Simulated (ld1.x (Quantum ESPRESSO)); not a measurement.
# A PAW potential for thulium, from input to tests

Do these settings give a usable potential? It is generated, then checked for transferability, scattering, ghosts and hardness.

Method: ld1.x (Quantum ESPRESSO) 7.5, PBE, scalar-relativistic.

## 1. Settings

The settings as typed:

- element: thulium (Tm, Z = 69)
- type: PAW
- frozen core: [Kr] 4d10 5s2
- valence charge: 21
- reference configuration: 4f13 5p6 5d0 6s1.5 6p0 (charge +0.5)
- partial waves: 6s (bound): rcut 2.70, rcutus 3.65 bohr; 6s channel at -0.15 Ry: rcut 2.70, rcutus 3.65 bohr; 5p (bound): rcut 2.35, rcutus 2.80 bohr; 6p (bound, empty): rcut 2.35, rcutus 2.80 bohr; 5d (bound, empty): rcut 1.90, rcutus 2.10 bohr; 5d channel at 0.1 Ry: rcut 1.90, rcutus 2.10 bohr; 4f (bound): rcut 0.50, rcutus 0.65 bohr; 4f channel at 0.15 Ry: rcut 0.50, rcutus 0.65 bohr
- local potential: all-electron potential smoothed inside 0.70 bohr (lloc = -1)
- core correction: Bessel-smoothed model core, default radius (core density twice the valence density)
- augmentation charge: BESSEL, radius 0.50 bohr

## 2. The generation run

Contents of Tm.in:

```
 &input
   title='Tm', zed=69., rel=1, dft='PBE', iswitch=3,
   config='[Xe] 4f13 5d0 6s1.5 6p0',
   nld=4, rlderiv=3.95, eminld=-4.0, emaxld=5.0, deld=0.02
 /
 &inputp
   pseudotype=3, lpaw=.true., tm=.true., lloc=-1, rcloc=0.70,
   nlcc=.true., new_core_ps=.true.,
   which_augfun='BESSEL', rmatch_augfun=0.50,
   file_pseudopw='Tm.UPF', file_wfcaegen='ae.wfc', file_wfcncgen='nc.wfc', file_beta='beta', file_chi='chi', file_wfcusgen='us.wfc'
 /
8
6S  1  0   1.50   0.00  2.70  3.65  0.0
6S  1  0   0.00  -0.15  2.70  3.65  0.0
5P  2  1   6.00   0.00  2.35  2.80  0.0
6P  3  1   0.00   0.00  2.35  2.80  0.0
5D  3  2   0.00   0.00  1.90  2.10  0.0
5D  3  2   0.00   0.10  1.90  2.10  0.0
4F  4  3  13.00   0.00  0.50  0.65  0.0
4F  4  3   0.00   0.15  0.50  0.65  0.0
 &test
   configts(1)='4f13 5p6 5d0 6s1.5 6p0'
 /
```

The run is started by

```console
$ ld1.x < Tm.in > Tm.out
```

Output in Tm.out (without the banner and most projector matrices):

```text
     Program LD1 v.7.5
     --------------------------- All-electron run ----------------------------

     Tm
     scalar relativistic calculation

     atomic number is 69.00
     dft =PBE   lsd =0 sic =0 latt =0  beta=0.20 tr2=1.0E-14
     Exchange-correlation= PBE
                           (   1   4   3   4   0   0   0)
     mesh =1269 r(mesh) = 101.07810 a.u. xmin = -7.00 dx = 0.01250
     1 Ry =  13.60569312 eV, c = 137.03599908

     n l     nl                  e(Ry)          e(Ha)          e(eV)
     1 0     1S 1( 2.00)     -4358.1046     -2179.0523    -59295.0342
     2 0     2S 1( 2.00)      -735.4650      -367.7325    -10006.5107
     2 1     2P 1( 6.00)      -649.3320      -324.6660     -8834.6118
     3 0     3S 1( 2.00)      -165.4708       -82.7354     -2251.3452
     3 1     3P 1( 6.00)      -139.3937       -69.6969     -1896.5484
     4 0     4S 1( 2.00)       -32.7816       -16.3908      -446.0158
     4 1     4P 1( 6.00)       -24.2151       -12.1075      -329.4629
     3 2     3D 1(10.00)      -107.2243       -53.6121     -1458.8604
     5 0     5S 1( 2.00)        -4.1583        -2.0791       -56.5764
     5 1     5P 1( 6.00)        -2.2123        -1.1061       -30.0994
     4 2     4D 1(10.00)       -12.8451        -6.4225      -174.7659
     4 3     4F 1(13.00)        -0.4600        -0.2300        -6.2586
     5 2     5D 1( 0.00)        -0.2581        -0.1291        -3.5119
     6 0     6S 1( 1.50)        -0.4725        -0.2363        -6.4290
     6 1     6P 1( 0.00)        -0.2360        -0.1180        -3.2114

     final scf error:  3.2E-15 reached in  28 iterations

     Etot =  -27134.758705 Ry,  -13567.379353 Ha, -369187.199911 eV

     Ekin =   29497.871893 Ry,   14748.935946 Ha,  401338.992755 eV
     Encl =  -66682.483513 Ry,  -33341.241756 Ha, -907261.407352 eV
     Eh   =   10619.992507 Ry,    5309.996254 Ha,  144492.359023 eV
     Exc  =    -570.139593 Ry,    -285.069796 Ha,   -7757.144338 eV

     normalization and overlap integrals

     s(1S/1S) =  1.000000  <r> =   0.0200  <r2> =    0.0005  r(max) =   0.0126
     s(2S/2S) =  1.000000  <r> =   0.0849  <r2> =    0.0085  r(max) =   0.0718
     s(2P/2P) =  1.000000  <r> =   0.0754  <r2> =    0.0069  r(max) =   0.0588
     s(3S/3S) =  1.000000  <r> =   0.2209  <r2> =    0.0558  r(max) =   0.2026
     s(3P/3P) =  1.000000  <r> =   0.2203  <r2> =    0.0562  r(max) =   0.2001
     s(4S/4S) =  1.000000  <r> =   0.4978  <r2> =    0.2798  r(max) =   0.4623
     s(4P/4P) =  1.000000  <r> =   0.5285  <r2> =    0.3178  r(max) =   0.4860
     s(3D/3D) =  1.000000  <r> =   0.1999  <r2> =    0.0469  r(max) =   0.1638
     s(5S/5S) =  1.000000  <r> =   1.2303  <r2> =    1.7070  r(max) =   1.0952
     s(5P/5P) =  1.000000  <r> =   1.4721  <r2> =    2.4756  r(max) =   1.2566
     s(4D/4D) =  1.000000  <r> =   0.5717  <r2> =    0.3796  r(max) =   0.4983
     s(4F/4F) =  1.000000  <r> =   0.8086  <r2> =    0.9157  r(max) =   0.4983
     s(5D/5D) =  1.000000  <r> =   3.1214  <r2> =   12.2422  r(max) =   2.0206
     s(6S/6S) =  1.000000  <r> =   3.7606  <r2> =   16.0381  r(max) =   3.2088
     s(6P/6P) =  1.000000  <r> =   5.1489  <r2> =   30.1747  r(max) =   4.3314

     ------------------------ End of All-electron run ------------------------

     --------------------- Generating PAW atomic setup --------------------

      Generating local potential from pseudized AE potential:
      Matching radius rcloc =   0.7000

      Local pseudo, rcloc= 0.698 Estimated cut-off energy=    50.74 Ry

      Computing core charge for nlcc:

       r > 0.64 : true rho core
      Core charge pseudized with two Bessel functions
      Integrated core pseudo-charge :  29.17
      Wfc-us  6S rcutus= 3.636  Estimated cut-off energy=     3.51 Ry
      Wfc-us  6S rcutus= 3.636  Estimated cut-off energy=     4.17 Ry
      Wfc-us  5P rcutus= 2.832  Estimated cut-off energy=    10.95 Ry
      Wfc-us  6P rcutus= 2.832  Estimated cut-off energy=    20.62 Ry
      Wfc-us  5D rcutus= 2.098  Estimated cut-off energy=    25.24 Ry
      Wfc-us  5D rcutus= 2.098  Estimated cut-off energy=    26.01 Ry
      Wfc-us  4F rcutus= 0.648  Estimated cut-off energy=   368.06 Ry
      Wfc-us  4F rcutus= 0.648  Estimated cut-off energy=   369.95 Ry

     Required augmentation: BESSEL   radius:    0.500000
     Suggested rho cutoff for augmentation: 607.32 Ry

     Estimated PAW energy = -878.314382 Ryd

     The PAW screened D coefficients
     1.71563     1.42072     0.00000     0.00000     0.00000     0.00000
     0.00000     0.00000
     1.42072     1.17860     0.00000     0.00000     0.00000     0.00000
     0.00000     0.00000
     0.00000     0.00000    -0.36479     2.11276     0.00000     0.00000
     0.00000     0.00000
     0.00000     0.00000     2.11276     2.95497     0.00000     0.00000
     0.00000     0.00000
     0.00000     0.00000     0.00000     0.00000     0.30057     0.29482
     0.00000     0.00000
     0.00000     0.00000     0.00000     0.00000     0.29482     0.29002
     0.00000     0.00000
     0.00000     0.00000     0.00000     0.00000     0.00000     0.00000
    -5.16933    -3.77199
     0.00000     0.00000     0.00000     0.00000     0.00000     0.00000
    -3.77199    -2.75188

     The PAW descreened D coefficients (US)
   -26.47390   -21.46471     0.00000     0.00000     0.00000     0.00000
     0.00000     0.00000
   -21.46471   -17.43421     0.00000     0.00000     0.00000     0.00000
     0.00000     0.00000
     0.00000     0.00000    66.00569   -25.63415     0.00000     0.00000
     0.00000     0.00000
     0.00000     0.00000   -25.63415   -42.25150     0.00000     0.00000
     0.00000     0.00000
     0.00000     0.00000     0.00000     0.00000    -0.54730    -0.36624
     0.00000     0.00000
     0.00000     0.00000     0.00000     0.00000    -0.36624    -0.19681
     0.00000     0.00000
     0.00000     0.00000     0.00000     0.00000     0.00000     0.00000
    10.60862     7.83321
     0.00000     0.00000     0.00000     0.00000     0.00000     0.00000
     7.83321     5.79181

     ------------------- End of pseudopotential generation -------------------

     [... the all-electron block is printed once more ...]


     Computing logarithmic derivative in   3.94387
     Computing logarithmic derivative in   3.94387
     Computing the partial wave expansion
     R is outside the sphere for l=    0 j= 0.00
     R is outside the sphere for l=    0 j= 0.00
     R is outside the sphere for l=    1 j= 0.00
     R is outside the sphere for l=    1 j= 0.00
     R is outside the sphere for l=    2 j= 0.00
     R is outside the sphere for l=    2 j= 0.00
     R is outside the sphere for l=    3 j= 0.00
     R is outside the sphere for l=    3 j= 0.00

     ---------------------- Testing the pseudopotential ----------------------

     Tm
     scalar relativistic calculation

     atomic number is 69.00   valence charge is 21.00
     dft = SLA  PW   PBX  PBC   lsd =0 sic =0 latt =0  beta=0.20 tr2=1.0E-14
     mesh =1269 r(mesh) = 101.07810 xmin = -7.00 dx = 0.01250

     n l     nl             e AE (Ry)        e PS (Ry)    De AE-PS (Ry)
     4 3     4F   1(13.00)       -0.46000       -0.46002        0.00002
     2 1     5P   1( 6.00)       -2.21226       -2.21263        0.00037
     3 2     5D   1( 0.00)       -0.25812       -0.25825        0.00014
     1 0     6S   1( 1.50)       -0.47252       -0.47261        0.00009
     3 1     6P   1( 0.00)       -0.23604       -0.23606        0.00003

     eps = 3.0E-16  iter = 19

     Etot =  -27134.758705 Ry,  -13567.379353 Ha, -369187.199911 eV
     Etotps =  -878.308557 Ry,    -439.154279 Ha,  -11949.996697 eV

     Ekin =     752.324504 Ry,     376.162252 Ha,   10235.896331 eV
     Encl =   -1415.037468 Ry,    -707.518734 Ha,  -19252.565541 eV
     Ehrt =     354.543330 Ry,     177.271665 Ha,    4823.807744 eV
     Ecxc =    -570.138924 Ry,    -285.069462 Ha,   -7757.135232 eV
     (Ecc =    -117.568725 Ry,     -58.784362 Ha,   -1599.603987 eV)

     ---------------------- End of pseudopotential test ----------------------
```

Wall time 1.7 s (1 thread of Neoverse-V1, shared host). (Generation and the later configuration tests together.)

All-electron and pseudo partial waves u(r) = r·R(r), from the program's wave files:

```tsv
r (bohr)	6p AE	6p PS
0.182	0.0704	0.0439
0.365	-0.1044	0.1644
0.548	-0.0577	0.3291
0.730	0.0786	0.4930
0.912	0.1725	0.6146
1.095	0.2034	0.6641
1.277	0.1853	0.6300
1.460	0.1366	0.5220
1.642	0.0719	0.3666
1.825	0.0005	0.1942
2.007	-0.0708	0.0353
2.190	-0.1390	-0.0943
2.372	-0.2017	-0.1890
2.555	-0.2583	-0.2568
2.738	-0.3083	-0.3083
2.920	-0.3514	-0.3514
3.102	-0.3881	-0.3881
3.285	-0.4189	-0.4189
3.468	-0.4436	-0.4436
3.650	-0.4627	-0.4627
3.832	-0.4766	-0.4766
4.015	-0.4858	-0.4858
4.198	-0.4905	-0.4905
4.380	-0.4914	-0.4914
4.562	-0.4890	-0.4890
4.745	-0.4837	-0.4837
```

## 3. Configuration tests

Contents of Tm.test.in:

```
 &input
   title='Tm', zed=69., rel=1, dft='PBE', iswitch=2,
   config='[Xe] 4f13 5d0 6s1.5 6p0'
 /
 &test
   file_pseudo='Tm.UPF', nconf=8,
   configts(1)='4f13 5p6 5d0 6s1.5 6p0',
   configts(2)='4f13 5p6 5d0 6s2 6p0',
   configts(3)='4f13 5p6 5d0 6s1 6p0',
   configts(4)='4f13 5p6 5d0 6s0 6p0',
   configts(5)='4f13 5p6 5d1 6s0 6p0',
   configts(6)='4f13 5p5 5d0 6s2 6p0',
   configts(7)='4f12 5p6 5d0 6s0 6p0',
   configts(8)='4f12 5p6 5d0 6s2 6p0'
 /
```

The run is started by

```console
$ ld1.x < Tm.test.in > Tm.test.out
```

Tm.test.out, the pseudopotential blocks:

```text
     ---------------------- Testing the pseudopotential ----------------------

     Tm
     scalar relativistic calculation

     atomic number is 69.00   valence charge is 21.00
     dft =SLA  PW   PBX  PBC   lsd =0 sic =0 latt =0  beta=0.20 tr2=1.0E-14
     mesh =1269 r(mesh) = 101.07810 xmin = -7.00 dx = 0.01250

     n l     nl             e AE (Ry)        e PS (Ry)    De AE-PS (Ry)
     4 3     4F   1(13.00)       -0.46000       -0.46002        0.00002
     2 1     5P   1( 6.00)       -2.21226       -2.21263        0.00037
     3 2     5D   1( 0.00)       -0.25812       -0.25825        0.00014
     1 0     6S   1( 1.50)       -0.47252       -0.47261        0.00009
     3 1     6P   1( 0.00)       -0.23604       -0.23606        0.00003

     eps = 2.8E-16  iter = 19

     Etot =  -27134.758705 Ry,  -13567.379353 Ha, -369187.199910 eV
     Etotps =  -878.308557 Ry,    -439.154279 Ha,  -11949.996697 eV

     Ekin =     752.324504 Ry,     376.162252 Ha,   10235.896331 eV
     Encl =   -1415.037468 Ry,    -707.518734 Ha,  -19252.565541 eV
     Ehrt =     354.543330 Ry,     177.271665 Ha,    4823.807745 eV
     Ecxc =    -570.138924 Ry,    -285.069462 Ha,   -7757.135232 eV
     (Ecc =    -117.568725 Ry,     -58.784362 Ha,   -1599.603987 eV)

     ---------------------- End of pseudopotential test ----------------------
```

7 tests gave no usable energy difference (4f13 5p6 5d0 6s2 6p0; 4f13 5p6 5d0 6s1 6p0; 4f13 5p6 5d0 6s0 6p0; 4f13 5p6 5d1 6s0 6p0; others); the test run stopped with "negative rho".

## 4. Scattering by logarithmic derivatives

Taken from the files of the generation run. The phase is arctan(r·u′/u) with u = r·R, unwrapped, with energies in Ry. A pole is an energy at which the radial function vanishes at the test radius. The pseudo phase is shifted by a multiple of π to meet the all-electron one at the reference energy. Levels narrower than the energy grid can be missing from the poles. Left out: s, p, where the overlap operator is not positive , so their phases aren't trusted. The last column is the largest difference on the grid between −1 and +1 Ry.

```tsv
channel	radius (bohr)	reference (Ry)	poles AE	poles PS	window around the reference with phases within 0.05 rad (Ry)	largest difference near zero (rad)
d	3.94	-0.26	-0.01, 2.50	-0.01, 0.57, 2.52	below 0.6	3.137
f	3.94	-0.46	-0.45, 1.78, 4.88	-0.45, 1.78, 4.87	the whole range	0.001
```

Phases (rad) along the scan:

```tsv
E (Ry)	d AE	d PS	f AE	f PS
-4.00	1.440	1.440	1.447	1.447
-3.52	1.431	1.431	1.440	1.440
-3.04	1.419	1.419	1.431	1.431
-2.56	1.404	1.404	1.419	1.419
-2.08	1.383	1.383	1.404	1.404
-1.60	1.352	1.352	1.384	1.384
-1.12	1.294	1.294	1.355	1.355
-0.64	1.117	1.117	1.302	1.302
-0.16	-1.313	-1.314	-1.911	-1.911
0.32	-1.796	-1.796	-2.177	-2.177
0.80	-2.307	-5.444	-3.697	-3.697
1.28	-4.170	-7.307	-4.525	-4.525
1.76	-4.557	-7.697	-4.707	-4.707
2.24	-4.672	-7.812	-4.824	-4.825
2.72	-4.741	-7.880	-5.030	-5.031
3.20	-4.806	-7.943	-6.662	-6.678
3.68	-4.905	-8.035	-7.625	-7.627
4.16	-5.225	-8.296	-7.766	-7.767
4.64	-7.175	-10.118	-7.830	-7.831
```

## 5. Plane-wave convergence, by spherical Bessel functions

A separate test, outside the generator: the pseudo-atom's Hamiltonian at the reference potential is diagonalised in spherical Bessel functions j_l(qr) that vanish at 20 bohr, with q² up to the cutoff.

No cutoffs are read. The overlap operator is not positive in s, p (lowest eigenvalue -3.458), so the test is not defined there. The ghost test is not conclusive.

## 6. Results

| quantity | value |
| --- | --- |
| cutoffs | not determined |
| bound ghosts | not determined |
| configuration tests | no usable energy difference |
| largest phase difference near zero energy, channels read | 3.137 rad |
| lowest eigenvalue of the overlap (Bessel basis) | -3.458 (s) |

What this shows: The overlap operator is not positive definite in s, p, so a plane-wave run would break down once the basis is large enough. The test run broke off, so later configurations gave nothing; no test gave an energy difference. No cutoffs are read. Ghosts could not be judged. Near zero energy the largest phase difference among the channels read is 3.14 rad, in the d channel. A step near π is an extra or missing state, not a misfit of shape. The pseudo curves have a pole with no partner nearby in the atom's: d at 0.57 Ry. At positive energy that is a spurious or a displaced resonance. All of this concerns the isolated atom, not yet a solid.
